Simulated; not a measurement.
**Ga2SbN: optical response**

The task, for Ga2SbN: compute the optical spectrum, estimate band transport and compute the clamped-ion elastic constants.

Computed with an electronic-structure code (DFT PBEsol, scalar-relativistic, plane waves, PAW, unless a step's input says otherwise).

3 further runs of the same task are left out: 3 set aside as unsound or not needed.

### 1 Starting point

Symmetry: R3m, No. 160, trigonal system. The conventional cell has a = 3.150 Å, b = 3.150 Å, c = 25.653 Å, α = 90.00°, β = 90.00°, γ = 120.00°. Ga (site symmetry 3m) has 1 N at 1.99 Å as nearest neighbours. Around Ga (site symmetry 3m) lie 3 N at 1.93 Å. Sb (site symmetry 3m) has 1 Ga at 2.72 Å as nearest neighbours. Around N (site symmetry 3m) lie 4 Ga at 1.93 to 1.99 Å.

Structure file:

```
Ga Sb N
1.0
     1.57488    0.90926    8.55116
    -1.57488    0.90926    8.55116
     0.00000   -1.81852    8.55116
Ga Sb N
2 1 1
Direct
  0.04821 0.04821 0.04821
  0.48498 0.48498 0.48498
  0.59086 0.59086 0.59086
  0.12595 0.12595 0.12595
```

The cell was made up by rule, so the compound may not exist in this form.

This cell was relaxed beforehand with the same method: volume 18.37 Å³/atom, gap on the mesh none (metal).

The cell was built by a swap of N by Sb on half of its sites in GaN; it need not be the stable form of this composition.

### 2 Optical spectrum

The input, input.yaml:

```yaml
crystal:
  lattice:
    - [1.5748822473, 0.9092586894, 8.5511616526]
    - [-1.5748822473, 0.9092586894, 8.5511616526]
    - [0.0, -1.8185173788, 8.5511616526]
  atoms:
    - { symbol: Ga, position: [0.0482142907, 0.0482142907, 0.0482142907] }
    - { symbol: Ga, position: [0.4849766188, 0.4849766188, 0.4849766188] }
    - { symbol: Sb, position: [0.5908563896, 0.5908563896, 0.5908563896] }
    - { symbol: "N", position: [0.1259527012, 0.1259527012, 0.1259527012] }
basis:
  ecutwfc: 420
kpoints:
  mp_grid: { grid: [12, 12, 12] }
hamiltonian:
  xc: pbesol
scf:
  occupations: { method: fermi_dirac, width: 0.15 }
  n_extra_bands: 16
output:
  eigenvalues: true
  optics: { e_range: [0, 14], sigma: 0.1, nscf_kmesh: { grid: [24, 24, 24] } }
checkpoint:
  read: start.run
  write: ck
  compress: false
  write_wavefunctions: false
  write_every: 100000
```

The run is started by

```sh
$ dft run input.yaml --threads 2 --pin off --max-ram 6144MiB --backend cpu --events-out ev --progress --plain --runs-dir out
```

Output:

```text
Warning: checkpoint.read: basis.xc_grid differs: saved 2, current 1 (points along each axis for each point of the dense box; where the key is left out runs that use forces, runs that use the stress, dielectric runs by a finite field, finite-displacement phonons, runs of phonons.displacement_patterns under a GGA or a meta-GGA, phonons by method: dfpt, dielectric runs by the response, runs on support functions, runs on PAW files under a meta-GGA or a hybrid on one, runs at kind: all_electron or under a hybrid on a GGA, runs under a text's formulas of a gradient, and runs on PAW files that evaluate rPW86 or Becke's exchange or LYP's correlation can take a finer level, which can go by the root key accuracy; a number is taken as typed: the saved number, typed, holds this deck to the state's level, where the deck is accepted there); the SCF iterates at this deck's level from the saved density; a trajectory continued from that state goes on on another energy surface; basis.xc_grid: 2, typed and accepted, keeps it on the saved one
Warning: RAYON_NUM_THREADS=2 ignored (pool sized by the plan → 2); use --threads N
basis.fft_grid_basis auto: the FFT boxes are laid along the combinations [[1, 0, -1], [0, 1, -1], [0, 0, 1]] of the cell's own vectors, 3.150, 3.150 and 8.742 Å long. The dense box has 24×24×60 points. Along the cell's own vectors, as sized, it would have 60×60×60, 6.25 times as many. Of the 6 symmetry operations that the crystal satisfies within crystal.symmetry.tolerance (time reversal apart; of a slab, those that keep its plane) the dense box along the cell's own vectors carries 6, and the one as laid loses 4 of those. basis.fft_grid_basis: typed keeps the cell's own vectors: state it where this run's energies or levels are differenced outside the engine with another run's, or held beside a run that keeps those vectors.
scf.n_extra_bands = 16 over 23 filled bands (N_el = 46.0): the run solves 39 bands
Engine: dft, aarch64-unknown-linux-gnu
Pseudopotentials: kind: paw
Pseudopotential: Ga, paw, valence charge 13, recommended cutoff 420 eV (normal), Ga.paw
Pseudopotential: Sb, paw, valence charge 15, recommended cutoff 420 eV (normal), Sb.paw
Pseudopotential: N, paw, valence charge 5, recommended cutoff 420 eV (normal), N.paw
Functional definition: PBEsol
  exchange = pbesol_x
  correlation = pbesol_c
Crystal: 4 atoms, lattice volume = 73.470 Å³
Basis set: ecut = 420 eV, 1427 PW (Γ), FFT grids on a1−a3, a2−a3, a3
Bands: 39, of which v1, the nominal top of the filled ones, is band 23 counted from 1 (22 counted from 0)
Symmetry: 6 space group operations
Space group: R3m (ITA 160), of the structure as read, at distance tolerance 4.2e-5 Å
k-points: 189 of 1728 (time reversal used)
Non-local potential: Ga, projectors of the file, l = 0: 2, l = 1: 2, l = 2: 3, l = 3: 1
Non-local potential: Sb, projectors of the file, l = 0: 2, l = 1: 2, l = 2: 2, l = 3: 2
Non-local potential: N, projectors of the file, l = 0: 2, l = 1: 2, l = 2: 1
PAW form: soft (Blöchl's): semilocal exchange-correlation on the pseudo side does not see the compensation charge
PAW frozen core: Ga, regenerated for the run's functional, and the local potential with it (the file was generated under x = pbe(κ = 0.804, μ = 0.2195149727645171), c = pbe(β = 0.06672455060314922))
PAW frozen core: Sb, regenerated for the run's functional, and the local potential with it (the file was generated under x = pbe(κ = 0.804, μ = 0.2195149727645171), c = pbe(β = 0.06672455060314922))
PAW frozen core: N, regenerated for the run's functional, and the local potential with it (the file was generated under x = pbe(κ = 0.804, μ = 0.2195149727645171), c = pbe(β = 0.06672455060314922))
PAW one-centre angular grid: Ga, 590 points (default); XC on 64 Gauss nodes
PAW one-centre angular grid: Sb, 590 points (default); XC on 64 Gauss nodes
PAW one-centre angular grid: N, 110 points (default); XC on 64 Gauss nodes
Initial density: read from a saved state, or passed on in memory by an earlier SCF of this step, an earlier step, the calling program or the single point that the run made first
Initial wavefunctions: pseudopotential atomic-orbital guess
Functional: x = pbesol(κ = 0.804, μ = 0.12345679012345678), c = pbesol(β = 0.046)
iter 1 solved again at ethr=2.35e-7 eV; its pass at ethr=3.10e-3 eV (dr2=1.08e-4 eV) is discarded
SCF iter   1: F=—  HF=-14273.301703 eV  |F-HF|=—  |Δ(HF+E_count)|=         —  Δρ=1.21e-6  dr2=6.56e-10  ethr=2.35e-7  ⟨swp⟩=3.8  Hψ=52955  notcnv=0
eigensolver tolerance schedule: the retry pair's looser diagonalisation over-reported the residual by 165164.10 of it (diagonalisation noise at an unbounded share of the residual, at the tolerance the schedule requests for it); recorded, not acted on — ethr = c·dr2/N_el stays at c = 1.0e-1
preconditioner: auto → Kerker (q_TF=auto, 2.523 Å⁻¹)  [metal: Δε(μ)=0.014 eV  Ē_g=23.604 eV  σ=0.150 eV  W_gap=0.02  n_scr=24 (ndim 8)  ℏωp=29.4 eV  f_vac=0.000  D(μ)=1.03/eV (n_scr^D=4)]
SCF iter   2: F=—  HF=-14273.301705 eV  |F-HF|=—  |Δ(HF+E_count)|=   2.56e-6  Δρ=4.93e-7  dr2=9.29e-11  ethr=1.43e-12  ⟨swp⟩=3.8  Hψ=16863  notcnv=0
SCF iter   3: F=—  HF=-14273.301705 eV  |F-HF|=—  |Δ(HF+E_count)|=  1.64e-11  Δρ=3.44e-7  dr2=4.83e-11  ethr=1.00e-12  ⟨swp⟩=1.0  Hψ=7342  notcnv=0
SCF iter   4: F=—  HF=-14273.301705 eV  |F-HF|=—  |Δ(HF+E_count)|=  5.46e-12  Δρ=2.31e-7  dr2=2.36e-11  ethr=1.00e-12  ⟨swp⟩=1.0  Hψ=7342  notcnv=0
iter 5 did not close the SCF: its close was put off for the readings that it lacked (scf_convergence_deferred on its scf_iter line)
SCF iter   5: F=-14273.301705 eV  HF=-14273.301705 eV  |F-HF|=7.28e-12  |Δ(HF+E_count)|=    0.00e0  Δρ=1.27e-7  dr2=7.68e-12  ethr=1.00e-12  ⟨swp⟩=1.0  Hψ=7342  notcnv=0
iter 6 did not close the SCF: its close was put off for the readings that it lacked (scf_convergence_deferred on its scf_iter line)
SCF iter   6: F=-14273.301705 eV  HF=-14273.301705 eV  |F-HF|=3.64e-12  |Δ(HF+E_count)|=  3.64e-12  Δρ=7.38e-8  dr2=2.54e-12  ethr=1.00e-12  ⟨swp⟩=1.0  Hψ=7342  notcnv=0
iter 7 did not close the SCF: its close was put off for the readings that it lacked (scf_convergence_deferred on its scf_iter line)
SCF iter   7: F=-14273.301705 eV  HF=-14273.301705 eV  |F-HF|=3.64e-12  |Δ(HF+E_count)|=    0.00e0  Δρ=5.34e-8  dr2=1.30e-12  ethr=1.00e-12  ⟨swp⟩=1.0  Hψ=7342  notcnv=0
iter 8 did not close the SCF: its close was put off for the readings that it lacked (scf_convergence_deferred on its scf_iter line)
SCF iter   8: F=-14273.301705 eV  HF=-14273.301705 eV  |F-HF|=0.00e0  |Δ(HF+E_count)|=  3.64e-12  Δρ=3.94e-8  dr2=7.11e-13  ethr=1.00e-12  ⟨swp⟩=1.0  Hψ=7342  notcnv=0
SCF iter   9: F=-14273.301705 eV  HF=-14273.301705 eV  |F-HF|=0.00e0  |Δ(HF+E_count)|=  3.64e-12  Δρ=1.87e-8  dr2=1.64e-13  ethr=1.00e-12  ⟨swp⟩=3.0  Hψ=20824  notcnv=0
SCF 1 converged in 9 iterations: F = -14273.301705 eV  dr2 = 1.64e-13
NSCF: frozen V_eff on 1313 k-points
Optics k sum: 0 of 1313 k-points
[...]
```

Wall time 20 min (2 threads of Arm Neoverse V2, shared host).

The run hit its time limit, so its numbers aren't used.

### 3 Band transport

Edit input.yaml of step 2 so:

```diff
@@ -18,6 +18,5 @@
   occupations: { method: fermi_dirac, width: 0.15 }
-  n_extra_bands: 16
 output:
   eigenvalues: true
-  optics: { e_range: [0, 14], sigma: 0.1, nscf_kmesh: { grid: [24, 24, 24] } }
+  states_by_energy: {}
 checkpoint:
```

The run is started by

```sh
$ dft run input.yaml --threads 2 --pin off --max-ram 6144MiB --backend cpu --events-out ev --progress --plain --runs-dir out
```

Output (excerpt; [...] marks lines left out):

```text
Warning: checkpoint.read: basis.xc_grid differs: saved 2, current 1 (points along each axis for each point of the dense box; where the key is left out runs that use forces, runs that use the stress, dielectric runs by a finite field, finite-displacement phonons, runs of [...]
Warning: RAYON_NUM_THREADS=2 ignored (pool sized by the plan → 2); use --threads N
[...]
band count auto-derived: 29 (N_el = 46.0; filled up to band 23; 28 by the electrons, moments and atoms)
[...]
[... 5 set-up lines as earlier in the session ...]
[...]
Crystal: 4 atoms, lattice volume = 73.470 Å³
Basis set: ecut = 420 eV, 1427 PW (Γ), FFT grids on a1−a3, a2−a3, a3
Bands: 29, of which v1, the nominal top of the filled ones, is band 23 counted from 1 (22 counted from 0)
[... 2 set-up lines as earlier in the session ...]
k-points: 189 of 1728 (time reversal used)
[...]
SCF iter   1: F=—  HF=-14273.301705 eV  |F-HF|=—  |Δ(HF+E_count)|=         —  Δρ=2.00e-6  dr2=3.10e-9  ethr=1.56e-7  ⟨swp⟩=2.7  Hψ=37106  notcnv=0
[...]
SCF iter   2: F=-14273.301705 eV  HF=-14273.301705 eV  |F-HF|=3.46e-10  |Δ(HF+E_count)|=   2.15e-7  Δρ=7.42e-7  dr2=4.97e-10  ethr=6.74e-12  ⟨swp⟩=6.5  Hψ=21730  notcnv=0
[...]
NSCF: frozen V_eff on 8 k-points
SCF converged after 2 iterations
Free energy (F): -14273.301705 eV
[...]
E sigma→0 (E₀):  -14273.263691 eV
Entropy (-TS):   -0.076029 eV (-19.007 meV/atom)
Fermi energy:    9.514044 eV
[...]
--- Band table (eV; the first three rows and the last of 189) ---
[...]
```

Run time: 12 min. Hardware: 2 threads of Arm Neoverse V2, shared host; peak memory 1.7 GiB.

The run writes states_by_energy.tsv. A short post-processing fills those states by a Fermi function and sums the velocity products: constant relaxation time τ, rigid bands.

| T (K) | S xx, yy, zz (μV/K) | σ/τ xx, yy, zz (10²⁰/(Ω·m·s)) | plasma energy (eV) |
| --- | --- | --- | --- |
| 300 | -3.3, -3.3, -5.7 | 11.3, 11.3, 2.2 | 7.45, 7.45, 3.26 |
| 600 | -6.6, -6.6, -10.9 | 11.3, 11.3, 2.2 | 7.45, 7.45, 3.26 |
| 900 | -10.2, -10.2, -14.5 | 11.3, 11.3, 2.2 | 7.44, 7.44, 3.26 |

### 4 Elastic constants, atoms clamped

Edit input.yaml of step 3 so:

```diff
@@ -19,9 +19,8 @@
 output:
+  forces: true
+  stress: true
   eigenvalues: true
-  states_by_energy: {}
-checkpoint:
-  read: start.run
-  write: ck
-  compress: false
-  write_wavefunctions: false
-  write_every: 100000
+elastic:
+  mode: clamped_ion
+  amplitude: 0.005
+  stencil: two_point
```

The run is started by

```sh
$ dft run input.yaml --threads 2 --pin off --max-ram 6144MiB --backend cpu --events-out ev --progress --plain --runs-dir out
```

Output (excerpt; [...] marks lines left out):

```text
Warning: RAYON_NUM_THREADS=2 ignored (pool sized by the plan → 2); use --threads N
band count auto-derived: 30 (N_el = 46.0; filled up to band 23; 28 by the electrons, moments and atoms)
[...]
[... 5 set-up lines as earlier in the session ...]
[...]
Crystal: 4 atoms, lattice volume = 73.470 Å³
Basis set: ecut = 420 eV, 1427 PW (Γ), exchange–correlation on 120×120×120 points (8 copies of the dense FFT grid, shifted against one another)
Bands: 30, of which v1, the nominal top of the filled ones, is band 23 counted from 1 (22 counted from 0)
[... 1 set-up line as earlier in the session ...]
[...]
  mechanically stable: yes (min eigenvalue of sym C = 13.38 GPa)
  strain η (Voigt 11):  stress-route row diagonal C_11 = 161.13 GPa, energy-path curvature d²(F+E_count+ΔE)/dδ²/Ω₀ = 161.01 GPa
         δ    σ_11 (GPa)             F (eV)   n_scf  n_hpsi   n_pw
    -5.000e-3      -0.8224      -14273.3007688      14  354994   1445
     5.000e-3       0.7889      -14273.3008044      10  269262   1459
  strain η (Voigt 33):  stress-route row diagonal C_33 = 207.74 GPa, energy-path curvature d²(F+E_count+ΔE)/dδ²/Ω₀ = 207.64 GPa
         δ    σ_33 (GPa)             F (eV)   n_scf  n_hpsi   n_pw
    -5.000e-3      -1.0703      -14273.3004825      14  149036   1445
     5.000e-3       1.0071      -14273.3005481      11  112464   1458
  strain η (Voigt 23):  stress-route row diagonal C_44 = 25.89 GPa, energy-path curvature d²(F+E_count+ΔE)/dδ²/Ω₀ = 25.86 GPa
         δ    σ_23 (GPa)             F (eV)   n_scf  n_hpsi   n_pw
    -5.000e-3      -0.1291      -14273.3015674      11  304176   1450
     5.000e-3       0.1298      -14273.3015549       9  243870   1450
```

Run time: 4.8 min. Hardware: 2 threads of Arm Neoverse V2, shared host; peak memory 1.2 GiB.

Young's modulus by Cartesian direction:

| direction | E (GPa) |
| --- | --- |
| (1, 0, 0) | 88 |
| (0, 1, 0) | 88 |
| (0, 0, 1) | 203 |
| (1, 1, 0) | 88 |
| (1, 0, 1) | 55 |
| (0, 1, 1) | 87 |
| (1, 1, 1) | 42 |

### 5 Results

| quantity | value |
| --- | --- |
| plasma energy from the transport run at 300 K | 7.45, 3.26 eV |
| states at the chemical potential | 0.67 per eV per cell |
| C11, C12, C44 (clamped-ion) | 161, 82, 26 GPa |
| C33, C13, C66 (clamped-ion) | 208, 25, 40 GPa |
| B, G, E (Hill) (clamped-ion) | 88, 35, 93 GPa |
| Poisson ratio (clamped-ion) | 0.32 |

1 run did not end normally (timeout), so the aim is met only in part. The conductivity over τ varies by a factor of 5.2 between the axes. κe/(σT) is 2.44×10⁻⁸ W·Ω/K², against 2.44 for the Wiedemann–Franz law. Seebeck coefficients of a few μV/K are small differences, uncertain even in sign. With the atoms clamped, the diagonal constants are upper bounds for a structure at a true minimum. Spin-orbit coupling is left out for Sb. In a metal such response values depend on mesh and smearing, which were not converged here.
